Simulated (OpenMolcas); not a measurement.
# CH6ClSi2 (SMILES C[Si]([SiH3])Cl) at 6 levels

Wanted: a comparison of 6 runs (U-r2SCAN/def2-SVP, UB3LYP/def2-SVP, UBHLYP/def2-SVP, UBLYP/def2-SVP, UPBE0/def2-SVP, UTPSS/def2-SVP) of CH6ClSi2. 

The calculation is run with OpenMolcas 26.06.

**1. The molecule**

The species is CH6ClSi2 (10 atoms), meant as a doublet with charge 0. SMILES: `C[Si]([SiH3])Cl`. The C1–H6 distance was set to 1.641 Å, away from the relaxed value. At this shape a bond of the SMILES string is far longer than usual.

Bond lengths: C1–Si2 1.872 Å, Si2–Si3 2.338 Å, Si2–Cl4 2.073 Å, C1–H5 1.093 Å, C1–H7 1.092 Å, Si3–H8 1.485 Å, Si3–H9 1.490 Å, Si3–H10 1.489 Å. Some angles: C1–Si2–Si3 115.2°, C1–Si2–Cl4 108.2°, Si3–Si2–Cl4 108.6°, Si2–C1–H5 110.0°, Si2–C1–H7 110.6°, Si2–Si3–H8 109.0°, Si2–Si3–H9 112.4°, Si2–Si3–H10 108.4°, H5–C1–H7 108.6°, H8–Si3–H9 109.1°. A long bond or contact: C1–H6 1.641 Å.

**2. A single-point energy at U-r2SCAN/def2-SVP (run 1)**

mol.input reads:

```
&GATEWAY
  BASLIB
  $CurrDir
  BASISSET
  C.def2-SVP....
  C1 -0.614648 1.223448 -1.243355 angstrom
  End of Basis
  BASISSET
  Si.def2-SVP....
  Si2 -0.190448 -0.599852 -1.229755 angstrom
  Si3 1.456452 -1.226352 0.307045 angstrom
  End of Basis
  BASISSET
  Cl.def2-SVP....
  Cl4 -1.920148 -1.665052 -0.814355 angstrom
  End of Basis
  BASISSET
  H.def2-SVP....
  H5 0.281652 1.813748 -1.449355 angstrom
  H6 -1.223500 1.680800 0.209700 angstrom
  H7 -1.358648 1.439648 -2.012655 angstrom
  H8 1.693452 -2.688052 0.192045 angstrom
  H9 1.074352 -0.903352 1.710745 angstrom
  H10 2.711152 -0.498252 -0.026555 angstrom
  End of Basis

&SEWARD
  GRIDINPUT
  Grid=UltraFine
  End of Grid

&SCF
  UHF
  SPIN
  2
  KSDFT
  2
  1.0 MGGA_X_R2SCAN
  1.0 MGGA_C_R2SCAN
  THRESHOLDS
  1e-10 1e-07 1e-07 1e-05
  PRORBITALS
  0
```

The basis set def2-SVP is read from a file made from the Basis Set Exchange's data (not shown).

Started as:

```console
$ export MOLCAS_MEM=1860
$ pymolcas mol.input > mol.log
```

The log of the run:

```text
--- Start Module: gateway ---
[...]
--- Stop Module: gateway /rc=_RC_ALL_IS_WELL_ ---
--- Start Module: seward ---
[...]
      Basis functions           98
--- Stop Module: seward /rc=_RC_ALL_IS_WELL_ ---
[...]
--- Start Module: scf ---
[...]
       Convergence after  18 Iterations
[...]
::    Total KS-DFT energy                           -1080.3767230217
[...]
      Total spin, S                                     0.5063242665
[...]
      Total electronic charge=   57.000000
      Total            charge=   -0.000000
[...]
      Dipole Moment (debye):
      Origin of the operator (angstrom)=   -0.3294   -0.8606   -0.6479
                   X=  1.0001E+00               Y=  1.1552E+00               Z= -4.0604E-01           Total=  1.5810E+00
      Quadrupole Moment (debye*angstrom):
[...]
--- Stop Module: scf /rc=_RC_ALL_IS_WELL_ ---
[...]
```

It took 1.7 min on 1 thread of AMD EPYC 7R43 (Zen 3), shared host; peak memory 0.54 GiB.

**3. A single-point energy at UB3LYP/def2-SVP (run 2)**

test.inp reads:

```
* CH6ClSi2 Kohn-Sham DFT

&GATEWAY
  BasLib=$CurrDir
  Coord
  10
  angstrom
  C       -0.614648       1.223448      -1.243355
  Si      -0.190448      -0.599852      -1.229755
  Si       1.456452      -1.226352       0.307045
  Cl      -1.920148      -1.665052      -0.814355
  H        0.281652       1.813748      -1.449355
  H       -1.223500       1.680800       0.209700
  H       -1.358648       1.439648      -2.012655
  H        1.693452      -2.688052       0.192045
  H        1.074352      -0.903352       1.710745
  H        2.711152      -0.498252      -0.026555
  Basis=def2-SVP
  Group=NoSym

&SEWARD
  GridInput
  Grid=UltraFine
  End of Grid

&SCF
  UHF
  Spin=2
  KSDFT=B3LYP
  Thresholds=1e-10 1e-07 1e-07 1e-05
  PrOrbitals=1 1
```

The basis set def2-SVP is read from a file made from the Basis Set Exchange's data (not shown).

Started as:

```console
$ export MOLCAS_MEM=1860
$ pymolcas test.inp > test.log
```

The log of the run:

```text
--- Start Module: gateway ---
[...]
--- Stop Module: gateway /rc=_RC_ALL_IS_WELL_ ---
--- Start Module: seward ---
[...]
      Basis functions           98
--- Stop Module: seward /rc=_RC_ALL_IS_WELL_ ---
[...]
--- Start Module: scf ---
[...]
       Convergence after  18 Iterations
[...]
::    Total KS-DFT energy                           -1080.5369331326
[...]
      Total spin, S                                     0.5037368973
[...]
      Total electronic charge=   57.000000
      Total            charge=   -0.000000
[...]
      Dipole Moment (debye):
      Origin of the operator (angstrom)=   -0.3294   -0.8606   -0.6479
                   X=  9.6852E-01               Y=  1.0674E+00               Z= -4.5412E-01           Total=  1.5111E+00
      Quadrupole Moment (debye*angstrom):
[...]
--- Stop Module: scf /rc=_RC_ALL_IS_WELL_ ---
[...]
```

Wall time 73 s (1 thread of AMD EPYC 7R43 (Zen 3), shared host); peak memory 0.54 GiB.

Runs 3 to 5 aren't shown in full; the table further down has their settings and results.

**4. A single-point energy at UTPSS/def2-SVP (run 6)**

job.inp reads:

```
* CH6ClSi2 Kohn-Sham DFT

&GATEWAY
 BASLIB=$CurrDir
 COORD
 10
 angstrom
 C       -0.614648       1.223448      -1.243355
 Si      -0.190448      -0.599852      -1.229755
 Si       1.456452      -1.226352       0.307045
 Cl      -1.920148      -1.665052      -0.814355
 H        0.281652       1.813748      -1.449355
 H       -1.223500       1.680800       0.209700
 H       -1.358648       1.439648      -2.012655
 H        1.693452      -2.688052       0.192045
 H        1.074352      -0.903352       1.710745
 H        2.711152      -0.498252      -0.026555
 BASIS=def2-SVP
 GROUP=NoSym

&SEWARD
 GRIDINPUT
 Grid=UltraFine
 End of Grid

&SCF
 UHF
 SPIN=2
 KSDFT=2
 1.0 MGGA_X_TPSS
 1.0 MGGA_C_TPSS
 THRESHOLDS=1e-10 1e-07 1e-07 1e-05
 PRORBITALS=0
```

The basis set def2-SVP is read from a file made from the Basis Set Exchange's data (not shown).

Started as:

```console
$ export MOLCAS_MEM=1860
$ pymolcas job.inp > job.log
```

The log of the run:

```text
--- Start Module: gateway ---
[...]
--- Stop Module: gateway /rc=_RC_ALL_IS_WELL_ ---
--- Start Module: seward ---
[...]
      Basis functions           98
--- Stop Module: seward /rc=_RC_ALL_IS_WELL_ ---
[...]
--- Start Module: scf ---
[...]
       Convergence after  19 Iterations
[...]
::    Total KS-DFT energy                           -1080.5683085436
[...]
      Total spin, S                                     0.5047234029
[...]
      Total electronic charge=   57.000000
      Total            charge=   -0.000000
[...]
      Dipole Moment (debye):
      Origin of the operator (angstrom)=   -0.3294   -0.8606   -0.6479
                   X=  9.5807E-01               Y=  1.0908E+00               Z= -4.2838E-01           Total=  1.5137E+00
      Quadrupole Moment (debye*angstrom):
[...]
--- Stop Module: scf /rc=_RC_ALL_IS_WELL_ ---
[...]
```

Wall time 1.9 min (1 thread of AMD EPYC 7R43 (Zen 3), shared host); peak memory 0.55 GiB.

**5. All runs side by side**

| run | level | energy (Eh) | dipole moment (D) | HOMO energy (eV) | LUMO energy (eV) | wall time |
| --- | --- | --- | --- | --- | --- | --- |
| 1 | U-r2SCAN/def2-SVP | -1080.376723 | 1.58 | -5.26 | -3.25 | 1.7 min |
| 2 | UB3LYP/def2-SVP | -1080.536933 | 1.51 | -5.64 | -3.04 | 73 s |
| 3 | UBHLYP/def2-SVP | -1080.446218 | 1.69 | -6.80 | -1.91 | 70 s |
| 4 | UBLYP/def2-SVP | -1080.433123 | 1.34 | -4.62 | -3.50 | 65 s |
| 5 | UPBE0/def2-SVP | -1080.034430 | 1.61 | -5.94 | -2.74 | 61 s |
| 6 | UTPSS/def2-SVP | -1080.568309 | 1.51 | -5.10 | -3.49 | 1.9 min |

**6. Results**

| quantity | value |
| --- | --- |
| run 6: total energy | -1080.56831 Eh |
| run 6: dipole moment | 1.51 D |
| run 6: HOMO energy (highest over α and β) | -5.10 eV |
| run 6: LUMO energy (lowest over α and β) | -3.49 eV |
| run 6: ⟨S²⟩ | 0.759 |

In words: The dipole moment (its size) runs from 1.34 D (UBLYP/def2-SVP) to 1.69 D (UBHLYP/def2-SVP). Totals of different functionals can't be ranked against each other. All runs together took 8 min, the longest 1.9 min.
